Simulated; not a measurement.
**CH6O2SSi: vertical energies of changing the electron count**

Wanted for CH6O2SSi: vertical energies of changing the electron count. SMILES: O[SiH](O)CS.

Program: an electronic-structure code through its Python package. Level of theory: Hartree-Fock/def2-SVPD. These are calculated values, not measurements.

### 1 Starting point

Bond lengths: O1–Si2 1.639 Å, Si2–O3 1.637 Å, Si2–C4 1.820 Å, C4–S5 1.830 Å, O1–H6 0.945 Å, Si2–H7 1.461 Å, O3–H8 0.972 Å, C4–H9 1.104 Å, C4–H10 1.168 Å, S5–H11 1.359 Å. Angles (14 of 15 angles, heavy atoms first): O1–Si2–O3 105.0°, O1–Si2–C4 113.0°, O3–Si2–C4 111.2°, Si2–C4–S5 111.3°, O1–Si2–H7 109.6°, O3–Si2–H7 105.3°, C4–Si2–H7 112.2°, Si2–O1–H6 118.3°, Si2–O3–H8 119.2°, Si2–C4–H9 113.8°, Si2–C4–H10 109.9°, S5–C4–H9 111.9°, S5–C4–H10 106.6°, C4–S5–H11 96.1°.

No structure file is read: the coordinates are typed or built in the script.

### 2 Script

Input file ip_ch6o2ssi.py:

```python
import dft as az

params = {
    "basis_set": "def2-SVPD",
    "xc": "hf",
}


def energy(molecule, charge=0, unpaired=0):
    calc = molecule.calculation().basis(gaussian=params["basis_set"]).functional(params["xc"])
    if charge:
        calc = calc.charge(charge)
    if unpaired:
        calc = calc.spin("collinear", total=unpaired)
    report = calc.run(threads=1, pin="off").report
    if report["published_state_doubts"]:
        print("  doubts:", report["published_state_doubts"])
    return report["free_energy_ev"]

geometry = (
    az.Crystal.molecule()
    .atom("O", (0.0531, 1.9508, 1.1057))
    .atom("Si", (0.0571, 0.8748, -0.1306))
    .atom("O", (1.6191, 0.7921, -0.6137))
    .atom("C", (-0.5693, -0.7642, 0.3512))
    .atom("S", (-0.3271, -1.9893, -0.9868))
    .atom("H", (0.8778, 2.3267, 1.375))
    .atom("H", (-0.6704, 1.4321, -1.2684))
    .atom("H", (1.8642, 0.1733, -1.3222))
    .atom("H", (-0.1739, -1.1256, 1.3161))
    .atom("H", (-1.7197, -0.7073, 0.5478))
    .atom("H", (-0.9457, -3.0205, -0.3534))
)

parent = energy(geometry, 0, 0)
cation = energy(geometry, 1, 1)
print(f"E(N)   = {parent:.5f} eV")
print(f"E(N-1) = {cation:.5f} eV  (1 unpaired)")
print(f"vertical ionisation energy {cation - parent:.3f} eV")
anion = energy(geometry, -1, 1)
print(f"E(N+1) = {anion:.5f} eV  (1 unpaired)")
print(f"vertical electron affinity {parent - anion:.3f} eV" + ("" if anion < parent else " (unbound in this basis)"))
print(f"fundamental gap IP - EA = {cation + anion - 2 * parent:.3f} eV")
```

### 3 What the engine is handed

The package turns the script's settings into the engine's input (first run):

```yaml
crystal:
  periodic: [false, false, false]
  atoms:
    - { symbol: O, position_ang: [0.0531, 1.9508, 1.1057] }
    - { symbol: Si, position_ang: [0.0571, 0.8748, -0.1306] }
    - { symbol: O, position_ang: [1.6191, 0.7921, -0.6137] }
    - { symbol: C, position_ang: [-0.5693, -0.7642, 0.3512] }
    - { symbol: S, position_ang: [-0.3271, -1.9893, -0.9868] }
    - { symbol: H, position_ang: [0.8778, 2.3267, 1.375] }
    - { symbol: H, position_ang: [-0.6704, 1.4321, -1.2684] }
    - { symbol: H, position_ang: [1.8642, 0.1733, -1.3222] }
    - { symbol: H, position_ang: [-0.1739, -1.1256, 1.3161] }
    - { symbol: H, position_ang: [-1.7197, -0.7073, 0.5478] }
    - { symbol: H, position_ang: [-0.9457, -3.0205, -0.3534] }
basis:
  gaussian:
    orbitals: def2-SVPD
hamiltonian:
  xc: hf
```

### 4 Running it

Started as:

```console
python ip_ch6o2ssi.py
```

The log of the run:

```text
E(N)   = -23872.53934 eV
E(N-1) = -23863.98250 eV  (1 unpaired)
vertical ionisation energy 8.557 eV
E(N+1) = -23870.68882 eV  (1 unpaired)
vertical electron affinity -1.851 eV (unbound in this basis)
fundamental gap IP - EA = 10.407 eV
```

Run time: 39 s. Hardware: 1 thread of Intel Xeon 6975P-C (Granite Rapids), shared host; peak memory 0.82 GiB.

### 5 What changed from run to run

The engine's inputs for the other runs:

Run 2, against run 1:

```diff
@@ -19,0 +20,4 @@
+magnetization:
+  spin_polarized: true
+  initial_magnetization: 1.0
+total_charge: 1.0
```

Run 3, against run 1:

```diff
@@ -19,0 +20,4 @@
+magnetization:
+  spin_polarized: true
+  initial_magnetization: 1.0
+total_charge: -1.0
```

Lines on the test bed's own set-up are left out of the output.

### 6 The runs side by side

One row for each of the 3 runs:

```csv
run,system,unpaired or total moment,energy (eV),<S²>,SCF cycles,CPU time (s)
1,CH6O2SSi,not set,-23872.5393,0.00,12,1.4
2,"CH6O2SSi, charge +1",1,-23863.9825,0.76,23,5.6
3,"CH6O2SSi, charge -1",1,-23870.6888,0.75,232,31
```

Totals carry meaning only in balanced differences at one level of theory.

### 7 Results

```
                  quantity      value
vertical ionisation energy   8.557 eV
vertical electron affinity  -1.851 eV
             runs compared          3
```

In words: The ionisation energy is a difference of two total energies at the neutral geometry. The added electron isn't bound in this basis, so the negative affinity reflects the basis as much as the molecule. At this unrelaxed geometry removing an electron costs 8.56 eV and an added one is unbound in this basis (by 1.85 eV). Caveats:
- The geometry is a force-field or estimated start, not a minimum of this method, and the basis set is short of its limit. All parts are taken at fixed geometry, without zero-point energy. At an unrelaxed start these energies can be a whole eV from those at the minimum, and a small affinity can change sign.
- A negative electron affinity means that the anion is unbound here; its size hangs on the basis and tends to about zero as the basis grows, and so does its part in any gap built on it.
